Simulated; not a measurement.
# Na2Sb (P4/mmm): reference runs

Aim: a first look at Na2Sb with PBE, on the cell as given and on a disturbed one.

Program: an electronic-structure code. These are calculated values, not measurements. Logs are shortened: lines on timing, memory, paths and dates and some standing lists are left out, and cuts for length are marked.

### Step 1. Starting point

The structure is tetragonal, space group P4/mmm (No. 123). Conventional cell: a = 3.286 Å, b = 3.286 Å, c = 4.642 Å, α = 90.00°, β = 90.00°, γ = 90.00°. Around Na (site symmetry mmm) lie 4 Na at 2.32 Å. Sb (site symmetry 4/mmm) is surrounded by 8 Na at 2.84 Å.

The cell was built by a generator and needn't be a form met in nature.

### Step 2. Single point, PBE

Contents of input.yaml:

```yaml
crystal:
  lattice:
    - [3.28643631, 0.0, 0.0]
    - [0.0, 3.28643631, 0.0]
    - [0.0, 0.0, 4.64202252]
  atoms:
    - { symbol: Na, position: [0.5, 0.0, 0.5] }
    - { symbol: Na, position: [0.0, 0.5, 0.5] }
    - { symbol: Sb, position: [0.0, 0.0, 0.0] }
kpoints:
  mp_grid: { grid: [8, 8, 6] }
scf:
  occupations: { method: fermi_dirac, width: 0.05 }
hamiltonian:
  xc: pbe
  pseudopotentials: { kind: all_electron, lapw: { basis_error: 0.001 } }
output:
  forces: true
  stress: true
  eigenvalues: true
  populations: true
```

Potentials or basis: all-electron LAPW, scalar-relativistic.

Command:

```bash
dft run input.yaml --threads 2 --pin off --max-ram 6144MiB --backend cpu --events-out ev --progress --plain --runs-dir out
```

Output:

```text
Warning: RAYON_NUM_THREADS=2 ignored (pool sized by the plan → 2); use --threads N
Na: projections on atomic orbitals take those of the free atom 1s2 2s2 2p6 3s1, of charge +0.00 (hamiltonian.pseudopotentials.projection_atoms)
Sb: projections on atomic orbitals take those of the free atom 1s2 2s2 2p6 3s2 3p6 3d10 4s2 4p6 4d10 5s2 5p3, of charge +0.00 (hamiltonian.pseudopotentials.projection_atoms)
LAPW: plane waves up to 8.249 Å⁻¹, error target 1.0e-3 eV per atom; small_component_spin mean_spin; Na in spheres of 1.162 Å, 9 of its electrons in bands, Dirac shells []; Sb in spheres of 1.388 Å, 23 of its electrons in bands, Dirac shells [] (how accurate: hamiltonian.pseudopotentials.lapw.basis_error, Limitations)
Engine: dft, aarch64-unknown-linux-gnu
Pseudopotentials: kind: all_electron
Pseudopotential: Na, LAPW, valence charge 9, lapw/all_electron/scalar/gaussian/Na, Koelling and Harmon's equation, gaussian nucleus
Pseudopotential: Sb, LAPW, valence charge 23, lapw/all_electron/scalar/gaussian/Sb, Koelling and Harmon's equation, gaussian nucleus
Functional definition: PBE
  parameter kappa = 0.804
  parameter beta = 0.06672455060314922
  exchange = pbe_x(kappa = kappa, mu = beta*pi^2/3)
  correlation = pbe_c(beta = beta)
Crystal: 3 atoms, lattice volume = 50.137 Å³
Basis set: ecut = 259.279944385249 eV, 489 PW (Γ), exchange–correlation at level 2
Bands: 25, of which v1, the nominal top of the filled ones, is band 21 counted from 1 (20 counted from 0)
Symmetry: 16 space group operations
Space group: P4/mmm (ITA 123), of the structure as read, at distance tolerance 3.7e-5 Å
k-points: 60 of 384
Non-local potential: Na, projectors of the file, none
Non-local potential: Sb, projectors of the file, none
Initial density: superposition of atomic densities (chi_scale 0.1, normalization cell, long waves kept (reshape's long-wave potential 0.00 eV rms))
Initial wavefunctions: plane waves of lowest kinetic energy (no species holds an atomic orbital)
Functional: x = pbe(κ = 0.804, μ = 0.2195149727645171), c = pbe(β = 0.06672455060314922)
iter 1 solved again at ethr=1.83e-3 eV; its pass at ethr=1.00e-1 eV (dr2=7.52e-1 eV) is discarded
SCF iter   1: F=—  HF=-185205.542922 eV  |F-HF|=—  |Δ(HF+E_count)|=         —  Δρ=2.57e-2  dr2=7.53e-1  ethr=1.83e-3  ⟨swp⟩=2.0  Hψ=9460  notcnv=0
preconditioner: auto → Kerker (q_TF=auto, 2.638 Å⁻¹)  [metal: Δε(μ)=0.003 eV  Ē_g=9.404 eV  σ=0.050 eV  W_gap=0.02  n_scr=14 (ndim 8)  ℏωp=13.9 eV  f_vac=0.000  D(μ)=0.91/eV (n_scr^D=2)]
SCF iter   2: F=—  HF=-185205.392606 eV  |F-HF|=—  |Δ(HF+E_count)|=   1.50e-1  Δρ=1.83e-2  dr2=4.03e-1  ethr=1.83e-3  ⟨swp⟩=2.0  Hψ=4381  notcnv=0  defer=1
iter 3 solved again at ethr=8.91e-5 eV; its pass at ethr=9.84e-4 eV (dr2=3.65e-2 eV) is discarded
SCF iter   3: F=—  HF=-185205.286816 eV  |F-HF|=—  |Δ(HF+E_count)|=   1.06e-1  Δρ=5.62e-3  dr2=3.64e-2  ethr=8.91e-5  ⟨swp⟩=2.0  Hψ=7513  notcnv=0
SCF iter   4: F=—  HF=-185205.274417 eV  |F-HF|=—  |Δ(HF+E_count)|=         —  Δρ=2.11e-3  dr2=4.89e-3  ethr=8.88e-5  ⟨swp⟩=2.0  Hψ=4185  notcnv=0
the basis was enlarged: its passes take 410.3 KiB over the memory plan, 2 of 2 planned eigensolver slots
SCF iter   5: F=—  HF=-185205.273123 eV  |F-HF|=—  |Δ(HF+E_count)|=   1.29e-3  Δρ=4.68e-4  dr2=1.10e-4  ethr=1.19e-5  ⟨swp⟩=2.3  Hψ=4187  notcnv=0
SCF iter   6: F=—  HF=-185205.273145 eV  |F-HF|=—  |Δ(HF+E_count)|=   2.17e-5  Δρ=2.28e-4  dr2=3.42e-5  ethr=2.67e-7  ⟨swp⟩=2.1  Hψ=4134  notcnv=0
SCF iter   7: F=—  HF=-185205.273144 eV  |F-HF|=—  |Δ(HF+E_count)|=   3.00e-7  Δρ=1.12e-4  dr2=6.36e-6  ethr=8.33e-8  ⟨swp⟩=2.1  Hψ=4135  notcnv=0
SCF iter   8: F=—  HF=-185205.273146 eV  |F-HF|=—  |Δ(HF+E_count)|=   1.55e-6  Δρ=2.63e-5  dr2=5.18e-7  ethr=1.55e-8  ⟨swp⟩=2.7  Hψ=4185  notcnv=0
SCF iter   9: F=-185205.273146 eV  HF=-185205.273146 eV  |F-HF|=8.53e-9  |Δ(HF+E_count)|=   6.59e-8  Δρ=6.57e-6  dr2=3.76e-8  ethr=1.26e-9  ⟨swp⟩=2.9  Hψ=4209  notcnv=0
SCF 1 converged in 9 iterations: F = -185205.273146 eV  dr2 = 3.76e-8
SCF converged after 9 iterations
Free energy (F): -185205.273146 eV
Harris-Foulkes:  -185205.273146 eV  (|F-HF|=8.53e-9)
Internal energy: -185205.262684 eV  (E = F + TS)
E sigma→0 (E₀):  -185205.267915 eV
Entropy (-TS):   -0.010462 eV (-3.487 meV/atom)
Fermi energy:    13.380961 eV
--- Per-component energies (eV) ---
  E_band       = -1193.817395
  E_kinetic    = 194746.623684
  E_xc         = -5432.848657
  E_electrostatic = -374519.037711  (all electrons and nuclei)
  E_smearing   = -0.010462  (= −TS)
  E_closure    = 0.000000  (closes the sum)
  E_atoms      = -185201.605217  (free atoms, spherical and without spin; not in F)
  Σ components = -185205.273146   (vs F -185205.273146, Δ=0.00e0)
  Basis errors (estimates in eV, not in F): energy 3.9e-4 per atom: plane waves 3.5e-4 (1.9e-4 summed), levels above the bands 4.1e-45, relativity 2.5e-8, radial functions 3.8e-5, core shells 2.1e-8; eigenvalues (radial functions only) 1.7e-6; not estimated: angular momenta, meshes, grids; target (lapw.basis_error) 1.0e-3; muffin-tin radii Na 1.162 Å, Sb 1.388 Å
--- Forces (eV/Å), atoms counted from 1 ---
  atom   1  Na    -0.00000000     0.00000000     0.00000000
  atom   2  Na     0.00000000     0.00000000     0.00000000
  atom   3  Sb     0.00000000     0.00000000     0.00000000
  max |Σ_I F_I| component: 6.66e-31 eV/Å
--- Stress (GPa, compression-positive) ---
       39.136207       0.000000       0.000000
        0.000000      39.136207       0.000000
        0.000000       0.000000      28.016558
  P = ⅓ Tr σ = 35.4297 GPa (354.297 kbar)
--- Band table (eV; the first three rows and the last of 60) ---
  k-point 0: bands = ["-131.0553", "-84.0545", "-84.0545", "-83.9779", "-41.5780", "-41.2411", "-15.9722", "-15.8713", "-15.8669", "-15.8563", "-15.8563", "-13.8482", "-13.8482", "-13.3873", "-13.0469", "-12.9710", "-12.9710", "1.2128", "9.4357", "12.2669", "15.0812", "15.0812", "16.5278", "19.0636", "22.7511"]
  k-point 1: bands = ["-131.0553", "-84.0545", "-84.0545", "-83.9779", "-41.5780", "-41.2411", "-15.9732", "-15.8723", "-15.8669", "-15.8580", "-15.8580", "-13.8461", "-13.8461", "-13.3887", "-13.0458", "-12.9706", "-12.9706", "1.3291", "8.4848", "13.5655", "15.0901", "15.0901", "16.6996", "19.1659", "21.4159"]
  k-point 2: bands = ["-131.0553", "-84.0545", "-84.0545", "-83.9779", "-41.5779", "-41.2411", "-15.9752", "-15.8742", "-15.8669", "-15.8615", "-15.8615", "-13.8420", "-13.8420", "-13.3915", "-13.0435", "-12.9698", "-12.9698", "1.5921", "7.2847", "15.1085", "15.1085", "15.6528", "17.3631", "19.3973", "20.0505"]
  k-point 59: bands = ["-131.0552", "-84.0555", "-84.0555", "-83.9777", "-41.4021", "-41.4021", "-15.9231", "-15.8835", "-15.8835", "-15.8276", "-15.8200", "-14.0970", "-14.0625", "-13.2003", "-13.2003", "-12.9026", "-12.8423", "5.4752", "9.7823", "9.7823", "10.8755", "14.2825", "14.8670", "16.0929", "16.0929"]
--- Löwdin populations: 3 sites ---
  site symbol       q [e]
     0     Na     10.4791
     1     Na     10.4791
     2     Sb     51.9028
  spilling = 0.001903 (of n_electrons = 73.000000)
```

Wall time 9.7 s (2 threads of Arm Neoverse V1, shared host); peak memory 0.38 GiB.

What came out:

- Free energy: -185205.2731 eV
- Pressure: 35.4 GPa
- Band gap on the k mesh: none (metal or under the smearing width)
- Loewdin charges: Na +0.52; Sb -0.90 e

Caveat: the pressure on the cell as given is tens of GPa. The run has no spin-orbit coupling, so splittings on Sb are missing.

### Step 3. Single point, PBE (atoms moved at random, drawn with an rms of 0.05 Å)

input.yaml, as its differences from that of step 2:

```diff
@@ -6,5 +6,5 @@
   atoms:
-    - { symbol: Na, position: [0.5, 0.0, 0.5] }
-    - { symbol: Na, position: [0.0, 0.5, 0.5] }
-    - { symbol: Sb, position: [0.0, 0.0, 0.0] }
+    - { symbol: Na, position: [0.505852, -0.004115, 0.501931] }
+    - { symbol: Na, position: [-0.000364, 0.512051, 0.503172] }
+    - { symbol: Sb, position: [-0.000376, 0.011851, -0.00368] }
 kpoints:
```

Potentials or basis: all-electron LAPW, scalar-relativistic.

Command:

```bash
dft run input.yaml --threads 2 --pin off --max-ram 6144MiB --backend cpu --events-out ev --progress --plain --runs-dir out
```

Output:

```text
Warning: RAYON_NUM_THREADS=2 ignored (pool sized by the plan → 2); use --threads N
Na: projections on atomic orbitals take those of the free atom 1s2 2s2 2p6 3s1, of charge +0.00 (hamiltonian.pseudopotentials.projection_atoms)
Sb: projections on atomic orbitals take those of the free atom 1s2 2s2 2p6 3s2 3p6 3d10 4s2 4p6 4d10 5s2 5p3, of charge +0.00 (hamiltonian.pseudopotentials.projection_atoms)
LAPW: plane waves up to 8.457 Å⁻¹, error target 1.0e-3 eV per atom; small_component_spin mean_spin; Na in spheres of 1.136 Å, 9 of its electrons in bands, Dirac shells []; Sb in spheres of 1.361 Å, 23 of its electrons in bands, Dirac shells [] (how accurate: hamiltonian.pseudopotentials.lapw.basis_error, Limitations)
Engine: dft, aarch64-unknown-linux-gnu
Pseudopotentials: kind: all_electron
Pseudopotential: Na, LAPW, valence charge 9, lapw/all_electron/scalar/gaussian/Na, Koelling and Harmon's equation, gaussian nucleus
Pseudopotential: Sb, LAPW, valence charge 23, lapw/all_electron/scalar/gaussian/Sb, Koelling and Harmon's equation, gaussian nucleus
Functional definition: PBE
  parameter kappa = 0.804
  parameter beta = 0.06672455060314922
  exchange = pbe_x(kappa = kappa, mu = beta*pi^2/3)
  correlation = pbe_c(beta = beta)
Crystal: 3 atoms, lattice volume = 50.137 Å³
Basis set: ecut = 272.4614750370436 eV, 513 PW (Γ), exchange–correlation at level 2
[... 34 lines left out ...]
  E_electrostatic = -374519.040199  (all electrons and nuclei)
  E_smearing   = -0.010420  (= −TS)
  E_closure    = 0.000000  (closes the sum)
  E_atoms      = -185201.605217  (free atoms, spherical and without spin; not in F)
  Σ components = -185205.260832   (vs F -185205.260832, Δ=0.00e0)
  Basis errors (estimates in eV, not in F): energy 4.1e-4 per atom: plane waves 3.7e-4 (2.1e-4 summed), levels above the bands 3.8e-45, relativity 2.9e-8, radial functions 4.1e-5, core shells 3.7e-8; eigenvalues (radial functions only) 1.8e-6; not estimated: angular momenta, meshes, grids; target (lapw.basis_error) 1.0e-3; muffin-tin radii Na 1.136 Å, Sb 1.361 Å
--- Forces (eV/Å), atoms counted from 1 ---
  atom   1  Na    -0.15210785     0.16265342    -0.21073493
  atom   2  Na     0.08581233    -0.22348403    -0.22543549
  atom   3  Sb     0.06629499     0.06084403     0.43608957
  max |Σ_I F_I| component: 8.09e-5 eV/Å
--- Stress (GPa, compression-positive) ---
       39.214168      -0.025226       0.037441
       -0.025226      39.164427       0.035142
        0.037441       0.035142      28.060760
  P = ⅓ Tr σ = 35.4798 GPa (354.798 kbar)
--- Band table (eV; the first three rows and the last of 196) ---
  k-point 0: bands = ["-131.0553", "-84.0545", "-84.0544", "-83.9780", "-41.5863", "-41.2455", "-15.9723", "-15.8716", "-15.8670", "-15.8567", "-15.8564", "-13.8613", "-13.8518", "-13.3946", "-13.0518", "-12.9783", "-12.9717", "1.2127", "9.4368", "12.2661", "15.0786", "15.0811", "16.5324", "19.0630", "22.7347"]
  k-point 1: bands = ["-131.0553", "-84.0545", "-84.0544", "-83.9780", "-41.5863", "-41.2455", "-15.9733", "-15.8725", "-15.8670", "-15.8584", "-15.8582", "-13.8593", "-13.8497", "-13.3960", "-13.0506", "-12.9779", "-12.9713", "1.3290", "8.4857", "13.5645", "15.0884", "15.0905", "16.7033", "19.1651", "21.4152"]
  k-point 2: bands = ["-131.0553", "-84.0545", "-84.0544", "-83.9780", "-41.5862", "-41.2455", "-15.9753", "-15.8744", "-15.8670", "-15.8619", "-15.8617", "-13.8551", "-13.8456", "-13.3988", "-13.0483", "-12.9772", "-12.9706", "1.5917", "7.2858", "15.1064", "15.1079", "15.6557", "17.3642", "19.3960", "20.0506"]
  k-point 195: bands = ["-131.0553", "-84.0556", "-84.0555", "-83.9779", "-41.4101", "-41.4068", "-15.9232", "-15.8839", "-15.8837", "-15.8277", "-15.8203", "-14.1060", "-14.0714", "-13.2074", "-13.2052", "-12.9056", "-12.8455", "5.4750", "9.7811", "9.7820", "10.8760", "14.2809", "14.8624", "16.0946", "16.1019"]
--- Löwdin populations: 3 sites ---
  site symbol       q [e]
     0     Na     10.4791
     1     Na     10.4788
     2     Sb     51.9032
  spilling = 0.001904 (of n_electrons = 73.000000)
```

populations.tsv:

```text
# site	symbol	l	j	q
# orbitals = lowdin
# n_electrons = 73.000000
# spilling = 0.001904
# projection_atom_Na: 1s2 2s2 2p6 3s1
# projection_atom_Sb: 1s2 2s2 2p6 3s2 3p6 3d10 4s2 4p6 4d10 5s2 5p3
0	Na	0_1S	-	1.999601
0	Na	0_2S	-	1.960464
0	Na	0_3S	-	0.525754
0	Na	1_2P	-	5.993299
1	Na	0_1S	-	1.999601
1	Na	0_2S	-	1.960456
1	Na	0_3S	-	0.525416
1	Na	1_2P	-	5.993298
2	Sb	0_1S	-	1.999999
2	Sb	0_2S	-	1.999961
2	Sb	0_3S	-	1.999423
2	Sb	0_4S	-	1.992902
2	Sb	0_5S	-	1.805592
2	Sb	1_2P	-	6.000000
2	Sb	1_3P	-	5.999971
2	Sb	1_4P	-	5.997259
2	Sb	1_5P	-	4.110205
2	Sb	2_3D	-	10.000000
2	Sb	2_4D	-	9.997844
```

It took 54 s on 2 threads of Arm Neoverse V1, shared host; peak memory 0.65 GiB.

What came out:

```yaml
Free_energy: -185205.2608 eV
Pressure: 35.5 GPa
Largest_force: 0.445 eV/Å
Band_gap_on_the_k_mesh: none (metal or under the smearing width)
Loewdin_charges: Na +0.52; Sb -0.90 e
```

Forces in eV/Å, atoms in the order of the input:
```
Na  -0.152  0.163 -0.211
Na   0.086 -0.223 -0.225
Sb   0.066  0.061  0.436
```

Stress tensor (GPa, compression positive):
```
39.21 -0.03  0.04
-0.03 39.16  0.04
 0.04  0.04 28.06
```

Spin-orbit coupling is left out, which matters for the levels of Sb.
